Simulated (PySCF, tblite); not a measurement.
**C₅H₈GeO₂: geometry, infrared bands and NMR shifts**

Wanted: the infrared bands and NMR shifts of C₅H₈GeO₂ (`CC1=CO[CH2][GeH2][C]1=O`), by calculation.

Computed with tblite 0.8.0 and PySCF 2.14.0, with density-fitted response routines of our own, on a single molecule in the gas phase. Atoms count from 0, in the outputs and in this text.

## (1) Starting geometry

16 atoms, charge 0, multiplicity 1; geometry from: force field or distance geometry start.

Bonds of the start (Å): C0–C1 1.52, C1–C2 1.35, C2–O3 1.41, O3–C4 1.43, C4–Ge5 1.93, Ge5–C6 1.91, C6–O7 1.26, C6–C1 1.48, C0–H8 1.11, C0–H9 1.11, C0–H10 1.11, C2–H11 1.08, C4–H12 1.11, C4–H13 1.11, Ge5–H14 1.54, Ge5–H15 1.56.

## (2) Optimising the geometry with GFN2-xTB

What the job is given:

```
{"job": {"kind": "relax", "xc": "GFN2-xTB", "basis": "xTB"}, "charge": 0, "multiplicity": 1}
C      2.452800    -0.001900    -0.227800
C      0.941000    -0.105500    -0.131500
C      0.398200    -1.343600    -0.057600
O     -0.992300    -1.585700     0.023900
C     -1.943500    -0.715900     0.633300
Ge    -1.768800     1.038300    -0.152100
C      0.136800     1.130300    -0.231800
O      0.694000     2.251200    -0.395300
H      2.742100     0.048000    -1.295300
H      2.799800     0.913900     0.295200
H      2.947000    -0.870300     0.244200
H      1.031200    -2.211100    -0.110900
H     -1.761800    -0.649200     1.728600
H     -2.963400    -1.099800     0.447000
H     -2.367400     1.079800    -1.575800
H     -2.353600     2.130400     0.794600
```

On the command line:

```bash
OMP_NUM_THREADS=1 python probes_run.py task.json out
```

One launch serves the whole session: the jobs run in the order shown.

Standard output:

```text
step      E/eV     max force
  0    -673.87745    3.374
  1    -674.11542    2.760
  2    -674.22037    1.139
  3    -674.27840    0.741
  4    -674.34672    0.738
  5    -674.37345    0.507
  6    -674.39611    0.326
  7    -674.40379    0.283
  8    -674.41249    0.225
  9    -674.41743    0.126
 10    -674.41945    0.107
 11    -674.42092    0.100
 12    -674.42270    0.086
 13    -674.42438    0.084
 14    -674.42556    0.074
 15    -674.42637    0.069
 16    -674.42710    0.070
 17    -674.42784    0.062
 18    -674.42852    0.068
 19    -674.42910    0.061
 20    -674.42956    0.061
 21    -674.42992    0.045
 22    -674.43021    0.039
 23    -674.43048    0.044
 24    -674.43075    0.045
 25    -674.43102    0.045
 26    -674.43128    0.042
 27    -674.43151    0.043
 28    -674.43171    0.041
 29    -674.43188    0.034
 30    -674.43202    0.031
 31    -674.43215    0.037
 32    -674.43231    0.042
 33    -674.43248    0.038
 34    -674.43267    0.037
 35    -674.43290    0.040
 36    -674.43321    0.068
 37    -674.43363    0.087
 38    -674.43410    0.075
 39    -674.43451    0.046
 40    -674.43484    0.046
 41    -674.43515    0.060
 42    -674.43544    0.066
 43    -674.43566    0.042
 44    -674.43581    0.029
 45    -674.43595    0.032
 46    -674.43612    0.046
 47    -674.43629    0.044
 48    -674.43642    0.024
 49    -674.43652    0.022
 50    -674.43661    0.022
 51    -674.43668    0.023
 52    -674.43673    0.015
 53    -674.43678    0.014
 54    -674.43682    0.021
 55    -674.43687    0.024
 56    -674.43692    0.015
 57    -674.43695    0.015
 58    -674.43697    0.017
 59    -674.43701    0.029
 60    -674.43706    0.032
 61    -674.43711    0.021
 62    -674.43714    0.014
 63    -674.43716    0.014
 64    -674.43719    0.021
 65    -674.43723    0.024
 66    -674.43727    0.019
 67    -674.43733    0.017
 68    -674.43740    0.021
 69    -674.43751    0.032
 70    -674.43764    0.036
 71    -674.43777    0.026
 72    -674.43788    0.020
 73    -674.43798    0.029
 74    -674.43808    0.037
 75    -674.43820    0.037
 76    -674.43832    0.030
 77    -674.43852    0.031
 78    -674.43865    0.039
 79    -674.43892    0.044
 80    -674.43918    0.047
 81    -674.43948    0.062
 82    -674.43965    0.063
 83    -674.43998    0.075
 84    -674.44026    0.047
 85    -674.44071    0.041
 86    -674.44098    0.047
 87    -674.44121    0.055
 88    -674.44135    0.029
 89    -674.44148    0.028
 90    -674.44166    0.034
 91    -674.44173    0.024
 92    -674.44179    0.021
 93    -674.44183    0.018
 94    -674.44188    0.018
 95    -674.44192    0.013
 96    -674.44195    0.016
 97    -674.44199    0.017
 98    -674.44203    0.017
 99    -674.44207    0.015
100    -674.44209    0.011
101    -674.44211    0.009
```

The steps of the relaxation: (not every step is listed)

```csv
step,energy from step 0 (eV),largest force (eV/Å)
0,0.0000,3.3737
1,-0.2380,2.7597
2,-0.3429,1.1386
3,-0.4010,0.7408
4,-0.4693,0.7380
5,-0.4960,0.5067
6,-0.5187,0.3256
7,-0.5263,0.2833
8,-0.5350,0.2255
16,-0.5497,0.0704
24,-0.5533,0.0454
32,-0.5549,0.0422
40,-0.5574,0.0458
48,-0.5590,0.0239
56,-0.5595,0.0152
64,-0.5597,0.0206
72,-0.5604,0.0195
80,-0.5617,0.0471
88,-0.5639,0.0292
96,-0.5645,0.0162
97,-0.5645,0.0174
98,-0.5646,0.0169
99,-0.5646,0.0153
100,-0.5646,0.0107
101,-0.5647,0.0085
```

Distances of close pairs at the start and the end, largest changes first:

```
   bond  before (Å)  after (Å)  change (Å)
 Ge5–C6       1.909      2.008      +0.098
  C2–O3       1.414      1.330      -0.084
 C4–Ge5       1.930      1.992      +0.062
Ge5–H15       1.559      1.502      -0.058
  C6–O7       1.262      1.213      -0.050
Ge5–H14       1.545      1.507      -0.038
  C1–C6       1.478      1.454      -0.024
  C0–H9       1.110      1.089      -0.021
```

The final coordinates are the input of the step that follows.

## (3) Harmonic vibrations with GFN2-xTB

What the job is given:

```
{"job": {"kind": "ir", "xc": "GFN2-xTB", "basis": "xTB"}, "charge": 0, "multiplicity": 1}
C      2.428608    -0.017269    -0.288285
C      0.933864    -0.073913    -0.123672
C      0.328621    -1.272457     0.035763
O     -0.925032    -1.647716     0.274182
C     -1.919255    -0.706987     0.668393
Ge    -1.744609     1.058483    -0.236989
C      0.256841     1.211106    -0.195675
O      0.838670     2.270930    -0.291860
H      2.679533     0.481427    -1.223030
H      2.860514     0.573512     0.518065
H      2.869117    -1.010342    -0.280087
H      0.946918    -2.165382    -0.025627
H     -1.825955    -0.559394     1.754260
H     -2.870656    -1.210636     0.494254
H     -2.330750     0.999882    -1.623909
H     -2.534026     2.077700     0.532807
```

Standard output:

```text
mode    cm-1     km/mol
  1      45.6      3.99
  2      74.9      0.33
  3     107.4      2.72
  4     222.2      6.86
  5     258.8      7.04
  6     285.0      0.24
  7     299.1      2.09
  8     329.5      7.66
  9     353.8      8.95
 10     377.9     32.57
 11     483.8     11.54
 12     542.7      9.75
 13     547.8    135.96
 14     619.8     21.16
 15     641.7     14.90
 16     720.1     24.90
 17     754.8     86.44
 18     825.3    189.31
 19     866.0      3.04
 20     878.5     16.58
 21     966.7      2.15
 22    1022.6     28.59
 23    1039.9      5.44
 24    1162.3    149.41
 25    1195.8    117.92
 26    1240.8     26.70
 27    1274.8     71.27
 28    1355.5      9.86
 29    1405.5      4.81
 30    1440.5      3.59
 31    1464.0      4.98
 32    1482.4      4.24
 33    1614.5    681.52
 34    1678.5     88.83
 35    1933.3    268.24
 36    2013.4    476.98
 37    2854.1     35.57
 38    2975.2     15.86
 39    3004.8     16.78
 40    3013.0     14.46
 41    3030.5     11.10
 42    3045.2     34.45
```

Which atoms move in the most intense modes:

```
cm⁻¹  km/mol                                atoms
 548   136.0                    H15 36 %, C6 11 %
 825   189.3                   H15 46 %, H14 45 %
1162   149.4  C1 28 %, H13 21 %, C2 13 %, O3 10 %
1196   117.9          H12 52 %, H13 23 %, O3 10 %
1614   681.5            C1 38 %, C2 36 %, C6 13 %
1678    88.8            C6 46 %, O7 33 %, C2 11 %
1933   268.2                   H14 72 %, H15 26 %
2013   477.0                   H15 72 %, H14 26 %
```

## (4) Shielding tensors: PBE0/pcSseg-1

The job, as its differences from that of step 3:

```diff
@@ -1,2 +1,2 @@
-{"job": {"kind": "ir", "xc": "GFN2-xTB", "basis": "xTB"}, "charge": 0, "multiplicity": 1}
+{"job": {"kind": "nmr", "xc": "PBE0", "basis": "pcSseg-1"}, "charge": 0, "multiplicity": 1}
 C      2.428608    -0.017269    -0.288285
```

Method: GIAO PBE0/pcSseg-1 NMR shielding, non-relativistic, gas phase.

Standard output:

```text
coarse grid: 63456 points
cycle   1  E = -2421.6468246321  dE =  6.223e-01  |g| = 1.206e+00  |ddm| = 3.893e+00
cycle   2  E = -2420.9230978519  dE =  7.237e-01  |g| = 2.182e+00  |ddm| = 3.473e+00
cycle   3  E = -2421.7919503304  dE = -8.689e-01  |g| = 4.948e-01  |ddm| = 3.102e+00
cycle   4  E = -2421.8361142740  dE = -4.416e-02  |g| = 1.467e-01  |ddm| = 5.765e-01
cycle   5  E = -2421.8389875433  dE = -2.873e-03  |g| = 6.513e-02  |ddm| = 1.722e-01
cycle   6  E = -2421.8397345971  dE = -7.471e-04  |g| = 2.162e-02  |ddm| = 6.962e-02
cycle   7  E = -2421.8398353250  dE = -1.007e-04  |g| = 5.411e-03  |ddm| = 2.451e-02
cycle   8  E = -2421.8398405216  dE = -5.197e-06  |g| = 2.033e-03  |ddm| = 4.966e-03
final grid: 134472 points
cycle   9  E = -2421.8398380507  dE =  2.790e-06  |g| = 4.014e-03  |ddm| = 8.023e-03
cycle  10  E = -2421.8398241361  dE =  1.391e-05  |g| = 8.739e-03  |ddm| = 1.362e-02
cycle  11  E = -2421.8398418712  dE = -1.774e-05  |g| = 6.755e-04  |ddm| = 9.443e-03
cycle  12  E = -2421.8398419494  dE = -7.824e-08  |g| = 7.053e-05  |ddm| = 4.939e-04
cycle  13  E = -2421.8398419502  dE = -8.076e-10  |g| = 2.776e-05  |ddm| = 7.595e-05
converged SCF energy = -2421.8398419502

GIAO shielding tensors (ppm)
atom      isotropic    diamagn.    paramagn.     s11        s22        s33       span
  0 C      169.428     243.172     -73.744    161.212    162.320    184.753     23.541
  1 C       62.016     266.644    -204.627    -14.600     63.234    137.415    152.014
  2 C       20.282     249.564    -229.282    -78.096     49.324     89.617    167.713
  3 O      198.160     395.194    -197.034     57.873    198.781    337.826    279.954
  4 C      119.974     247.979    -128.005     69.886    102.592    187.444    117.558
  5 Ge    1593.909    2755.293   -1161.383   1465.751   1615.801   1700.175    234.424
  6 C      -21.546     247.861    -269.407    -84.628    -81.293    101.282    185.911
  7 O     -415.067     400.394    -815.461  -1234.078   -381.025    369.903   1603.981
  8 H       29.680      28.451       1.228     25.831     27.657     35.550      9.719
  9 H       29.498      28.373       1.124     25.392     27.419     35.682     10.290
 10 H       30.763      29.364       1.399     26.916     29.687     35.687      8.770
 11 H       24.563      31.383      -6.820     20.423     24.023     29.242      8.819
 12 H       26.811      29.582      -2.771     21.199     27.426     31.809     10.611
 13 H       26.635      28.507      -1.872     21.776     26.878     31.251      9.475
 14 H       27.380      28.854      -1.473     21.632     22.421     38.087     16.455
 15 H       27.953      28.835      -0.882     22.188     22.279     39.392     17.204
```

Run time: 65 s. Hardware: 1 thread of Arm Neoverse N1, shared host; peak memory 0.84 GiB.

Shifts follow as δ = σ(reference) − σ, with reference shieldings (ppm) from runs at the same level and on the same kind of geometry: 1H TMS 31.72, 13C TMS 186.9, 17O H2O 336.1, 73Ge GeMe4 1331. The references are single molecules in the gas phase, so shifts against H2O, NH3, PH3, H3PO4 or CFCl3 are not on the usual liquid scales and can be off by tens of ppm. Atoms listed in one row are averaged.

| atoms | environment | σ (ppm) | δ (ppm) |
| --- | --- | --- | --- |
| C6 | carbonyl carbon | -21.5 | 208.5 |
| C2 | alkene carbon bearing oxygen | 20.3 | 166.6 |
| C1 | β carbon of an enol-ether or enamine type C=C | 62.0 | 124.9 |
| C4 | sp3 CH2 bonded to Ge and O | 120.0 | 67.0 |
| C0 | allylic methyl carbon | 169.4 | 17.5 |
| H11 | hydrogen on an alkene carbon bearing oxygen | 24.56 | 7.15 |
| H12, H13 | hydrogen on an sp3 CH2 bonded to Ge and O | 26.72 | 4.99 |
| H14, H15 | hydrogen on a germanium bonded to 2 C, in a 6-membered ring | 27.67 | 4.05 |
| H8, H9, H10 | hydrogen on an allylic methyl carbon | 29.98 | 1.74 |
| O7 | carbonyl oxygen | -415.1 | 751.1 |
| O3 | ether oxygen | 198.2 | 137.9 |
| Ge5 | germanium bonded to 2 C, 2 H, in a 6-membered ring | 1594 | -263 |

Charges from the same density, by scheme (e):

```
atoms  Mulliken    IAO  Hirshfeld  ESP fit
   C0     -0.13  -0.41      -0.12    -0.67
   C1     -0.48  -0.14      -0.05    -0.02
   C2      0.31   0.09       0.06     0.08
   O3     -0.44  -0.29      -0.09    -0.28
   C4     -0.18  -0.32      -0.08    -0.13
  Ge5      0.42   0.53       0.31     0.18
   C6      0.08   0.16       0.06     0.37
   O7     -0.36  -0.41      -0.24    -0.43
```

Mayer bond orders: C0–C1 1.06, C1–C2 1.64, C2–O3 1.12, O3–C4 0.83, C4–Ge5 0.91, Ge5–C6 0.84, C6–O7 1.91, C6–C1 0.98.

Ring of atoms C1, C2, O3, C4, Ge5, C6: NICS(0) 2.8, NICS(1) -0.1, NICS(1)zz 4.7 ppm (means of both faces).

## (5) Results

| quantity | value |
| --- | --- |
| strongest single infrared mode (GFN2-xTB) | 1614 cm⁻¹, 682 km/mol |
| zero-point energy (GFN2-xTB) | 70.7 kcal/mol |
| 13C shifts against TMS (PBE0/pcSseg-1) | 208.5, 166.6, 124.9, 67.0, 17.5 ppm |
| 1H shifts against TMS (PBE0/pcSseg-1, means over atoms taken as alike) | 7.15, 4.99, 4.05, 1.74 ppm |
| 17O shifts against H2O (PBE0/pcSseg-1) | 751.1, 137.9 ppm |
| 73Ge shifts against GeMe4 (PBE0/pcSseg-1) | -263 ppm |

What this shows: Over 101 steps the energy fell by 0.565 eV; of the close pairs, Ge5–C6 changed most, 1.909 to 2.008 Å. All 42 modes are real, so the xTB geometry is a minimum. The strongest single mode, at 1614 cm⁻¹, moves mainly C1 and C2. Unscaled tight-binding wavenumbers are off by several per cent, some by more. Its intensities can rank the bands wrongly. H11 (hydrogen on an alkene carbon bearing oxygen) lies farthest downfield among hydrogen, at 7.15 ppm; olefinic region. At PBE0/pcSseg-1: Shielding is most anisotropic at O7 (span 1604 ppm, paramagnetic term -815 ppm). Spin-orbit coupling is left out, which matters for shieldings and couplings at and beside the heavy atoms.
